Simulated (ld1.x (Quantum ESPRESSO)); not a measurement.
# Terbium: generating and testing a TM potential

Do these settings give a usable potential? It is generated, then checked for transferability, scattering, ghosts and hardness.

The numbers are computed with ld1.x (Quantum ESPRESSO) 7.5 (PBE, scalar-relativistic, spin-unpolarised reference atom).

## (1) Starting point

The settings as typed:

```json
{
  "element": "terbium (Tb, Z = 65)",
  "type": "norm-conserving Troullier–Martins (Kleinman–Bylander form)",
  "frozen core": "[Kr] 4d10",
  "valence charge": "19",
  "reference configuration": "4f8 5s2 5p6 5d1 6s2 6p0",
  "partial waves": "5s (bound): rc 2.25 bohr; 5d (bound): rc 2.40 bohr; 4f (bound): rc 1.40 bohr; 5p (bound): rc 1.95 bohr",
  "occupied shells without a wave": "6s",
  "local potential": "the p channel",
  "core correction": "a·sin(br)/r model core inside 1.45 bohr"
}
```

## (2) The generation run

Contents of Tb.in:

```
 &input
   title='Tb', zed=65., rel=1, dft='PBE', iswitch=3,
   config='[Xe] 4f8 5d1 6s2 6p0',
   nld=4, rlderiv=2.60, eminld=-6.0, emaxld=5.0, deld=0.02
 /
 &inputp
   pseudotype=2, tm=.true., lloc=1,
   nlcc=.true., rcore=1.45,
   file_pseudopw='Tb.UPF', file_wfcaegen='ae.wfc', file_wfcncgen='nc.wfc', file_beta='beta', file_chi='chi'
 /
4
5S  1  0   2.00   0.00  2.25  2.25  0.0
5D  3  2   1.00   0.00  2.40  2.40  0.0
4F  4  3   8.00   0.00  1.40  1.40  0.0
5P  2  1   6.00   0.00  1.95  1.95  0.0
 &test
   configts(1)='4f8 5s2 5p6 5d1 6s2 6p0'
 /
```

On the command line:

```console
$ ld1.x < Tb.in > Tb.out
```

The output, Tb.out (without the banner and most projector matrices):

```text
     Program LD1 v.7.5
     --------------------------- All-electron run ----------------------------

     Tb
     scalar relativistic calculation

     atomic number is 65.00
     dft =PBE   lsd =0 sic =0 latt =0  beta=0.20 tr2=1.0E-14
     Exchange-correlation= PBE
                           (   1   4   3   4   0   0   0)
     mesh =1263 r(mesh) =  99.54529 a.u. xmin = -7.00 dx = 0.01250
     1 Ry =  13.60569312 eV, c = 137.03599908

     n l     nl                  e(Ry)          e(Ha)          e(eV)
     1 0     1S 1( 2.00)     -3812.2776     -1906.1388    -51868.6793
     2 0     2S 1( 2.00)      -632.3798      -316.1899     -8603.9655
     2 1     2P 1( 6.00)      -561.9317      -280.9659     -7645.4709
     3 0     3S 1( 2.00)      -140.7124       -70.3562     -1914.4895
     3 1     3P 1( 6.00)      -118.9913       -59.4957     -1618.9595
     4 0     4S 1( 2.00)       -28.2963       -14.1482      -384.9911
     4 1     4P 1( 6.00)       -21.1363       -10.5682      -287.5742
     3 2     3D 1(10.00)       -90.7048       -45.3524     -1234.1010
     5 0     5S 1( 2.00)        -3.7685        -1.8843       -51.2737
     5 1     5P 1( 6.00)        -2.0498        -1.0249       -27.8887
     4 2     4D 1(10.00)       -11.3101        -5.6550      -153.8814
     4 3     4F 1( 8.00)        -0.6593        -0.3296        -8.9697
     5 2     5D 1( 1.00)        -0.1781        -0.0891        -2.4233
     6 0     6S 1( 2.00)        -0.3083        -0.1541        -4.1941
     6 1     6P 1( 0.00)        -0.0979        -0.0489        -1.3320

     final scf error:  6.3E-15 reached in  30 iterations

     Etot =  -23417.588581 Ry,  -11708.794291 Ha, -318612.523920 eV

     Ekin =   25206.967748 Ry,   12603.483874 Ha,  342958.267744 eV
     Encl =  -57202.371831 Ry,  -28601.185916 Ha, -778277.917042 eV
     Eh   =    9088.829806 Ry,    4544.414903 Ha,  123659.829193 eV
     Exc  =    -511.014305 Ry,    -255.507153 Ha,   -6952.703815 eV

     normalization and overlap integrals

     s(1S/1S) =  1.000000  <r> =   0.0215  <r2> =    0.0006  r(max) =   0.0136
     s(2S/2S) =  1.000000  <r> =   0.0915  <r2> =    0.0099  r(max) =   0.0772
     s(2P/2P) =  1.000000  <r> =   0.0809  <r2> =    0.0080  r(max) =   0.0632
     s(3S/3S) =  1.000000  <r> =   0.2394  <r2> =    0.0655  r(max) =   0.2205
     s(3P/3P) =  1.000000  <r> =   0.2381  <r2> =    0.0657  r(max) =   0.2150
     s(4S/4S) =  1.000000  <r> =   0.5408  <r2> =    0.3301  r(max) =   0.5031
     s(4P/4P) =  1.000000  <r> =   0.5726  <r2> =    0.3729  r(max) =   0.5289
     s(3D/3D) =  1.000000  <r> =   0.2165  <r2> =    0.0551  r(max) =   0.1761
     s(5S/5S) =  1.000000  <r> =   1.3068  <r2> =    1.9213  r(max) =   1.1772
     s(5P/5P) =  1.000000  <r> =   1.5341  <r2> =    2.6766  r(max) =   1.3339
     s(4D/4D) =  1.000000  <r> =   0.6214  <r2> =    0.4479  r(max) =   0.5491
     s(4F/4F) =  1.000000  <r> =   0.8408  <r2> =    0.9337  r(max) =   0.5491
     s(5D/5D) =  1.000000  <r> =   2.8486  <r2> =   10.1273  r(max) =   1.9408
     s(6S/6S) =  1.000000  <r> =   3.9380  <r2> =   17.6463  r(max) =   3.3222
     s(6P/6P) =  1.000000  <r> =   5.6020  <r2> =   36.3090  r(max) =   4.5408

     ------------------------ End of All-electron run ------------------------

     --------------------- Generating NC pseudopotential ---------------------

      Generating local pot.: lloc=1, matching radius rcloc =   1.9500

      Computing core charge for nlcc:

       r > 1.46 : true rho core
       r < 1.46 : rho core = a sin(br)/r    a=   0.82  b=   1.97

      Integrated core pseudo-charge :   2.61

      Wfc   5S  rcut= 2.227  Using Troullier-Martins method

      Wfc   5D  rcut= 2.400  Using Troullier-Martins method

      Wfc   4F  rcut= 1.385  Using Troullier-Martins method

     ------------------- End of pseudopotential generation -------------------

     [... the all-electron block is printed once more ...]


     Computing logarithmic derivative in   2.60357

       Warning: n=4, l=3 expected 0 nodes, found 1
       Setting wfc to zero for this iteration
       (This warning will only be printed once per wavefunction)

     Computing logarithmic derivative in   2.60357
     Computing the partial wave expansion
     R is outside the sphere for l=    0 j= 0.00
       no projector for channel:   1
     R is outside the sphere for l=    2 j= 0.00
     R is outside the sphere for l=    3 j= 0.00

     ---------------------- Testing the pseudopotential ----------------------

     Tb
     scalar relativistic calculation

     atomic number is 65.00   valence charge is 19.00
     dft =PBE   lsd =0 sic =0 latt =0  beta=0.20 tr2=1.0E-14
     mesh =1263 r(mesh) =  99.54529 xmin = -7.00 dx = 0.01250

     n l     nl             e AE (Ry)        e PS (Ry)    De AE-PS (Ry)
     4 3     4F   1( 8.00)       -0.65926       -0.65926       -0.00000
     1 0     5S   1( 2.00)       -3.76855       -3.76855       -0.00000
     2 1     5P   1( 6.00)       -2.04978       -2.04979        0.00001
     3 2     5D   1( 1.00)       -0.17811       -0.17811       -0.00000
     2 0     6S   1( 2.00)       -0.30826       -0.29577       -0.01249  !
     3 1     6P   1( 0.00)       -0.09790       -0.10033        0.00243

     eps = 2.9E-15  iter = 21

     Etot =  -23417.588581 Ry,  -11708.794291 Ha, -318612.523920 eV
     Etotps =  -252.704441 Ry,    -126.352220 Ha,   -3438.219071 eV

     Ekin =     251.980807 Ry,     125.990404 Ha,    3428.373540 eV
     Encl =    -516.039526 Ry,    -258.019763 Ha,   -7021.075426 eV
     Ehrt =     232.915378 Ry,     116.457689 Ha,    3168.975160 eV
     Ecxc =     -28.015208 Ry,     -14.007604 Ha,    -381.166328 eV
     (Ecc =      -0.993422 Ry,      -0.496711 Ha,     -13.516194 eV)
     Epseu=    -193.545892 Ry,     -96.772946 Ha,   -2633.326016 eV

     ---------------------- End of pseudopotential test ----------------------
```

Run time: 4.2 s. Hardware: 1 thread of Neoverse-V1, shared host. This counts the later configuration tests of the new file too.

All-electron and pseudo partial waves u(r) = r·R(r), from the program's wave files:

| r (bohr) | 4f AE | 4f PS | 5p AE | 5p PS |
| --- | --- | --- | --- | --- |
| 0.120 | 0.1347 | 0.0106 | 0.1731 | 0.0153 |
| 0.240 | 0.5646 | 0.1382 | 0.1473 | 0.0603 |
| 0.360 | 0.9208 | 0.4917 | -0.3508 | 0.1327 |
| 0.480 | 1.0817 | 0.9421 | -0.4664 | 0.2288 |
| 0.600 | 1.0937 | 1.2234 | -0.2426 | 0.3429 |
| 0.720 | 1.0272 | 1.2332 | 0.0994 | 0.4680 |
| 0.840 | 0.9291 | 1.0767 | 0.4201 | 0.5949 |
| 0.960 | 0.8242 | 0.8912 | 0.6644 | 0.7129 |
| 1.080 | 0.7237 | 0.7420 | 0.8238 | 0.8107 |
| 1.200 | 0.6321 | 0.6342 | 0.9087 | 0.8785 |
| 1.320 | 0.5504 | 0.5504 | 0.9354 | 0.9106 |
| 1.440 | 0.4786 | 0.4786 | 0.9201 | 0.9065 |
| 1.560 | 0.4160 | 0.4160 | 0.8767 | 0.8716 |
| 1.680 | 0.3617 | 0.3617 | 0.8163 | 0.8151 |
| 1.800 | 0.3146 | 0.3146 | 0.7469 | 0.7468 |
| 1.920 | 0.2740 | 0.2740 | 0.6743 | 0.6743 |
| 2.040 | 0.2390 | 0.2390 | 0.6024 | 0.6024 |
| 2.160 | 0.2088 | 0.2088 | 0.5338 | 0.5338 |
| 2.280 | 0.1827 | 0.1827 | 0.4699 | 0.4699 |
| 2.400 | 0.1602 | 0.1602 | 0.4114 | 0.4114 |
| 2.520 | 0.1407 | 0.1407 | 0.3586 | 0.3586 |
| 2.640 | 0.1238 | 0.1238 | 0.3116 | 0.3116 |
| 2.760 | 0.1091 | 0.1091 | 0.2699 | 0.2699 |
| 2.880 | 0.0964 | 0.0964 | 0.2332 | 0.2332 |
| 3.000 | 0.0853 | 0.0853 | 0.2011 | 0.2011 |
| 3.120 | 0.0755 | 0.0755 | 0.1731 | 0.1731 |

(Continued in part 2 of 2.)
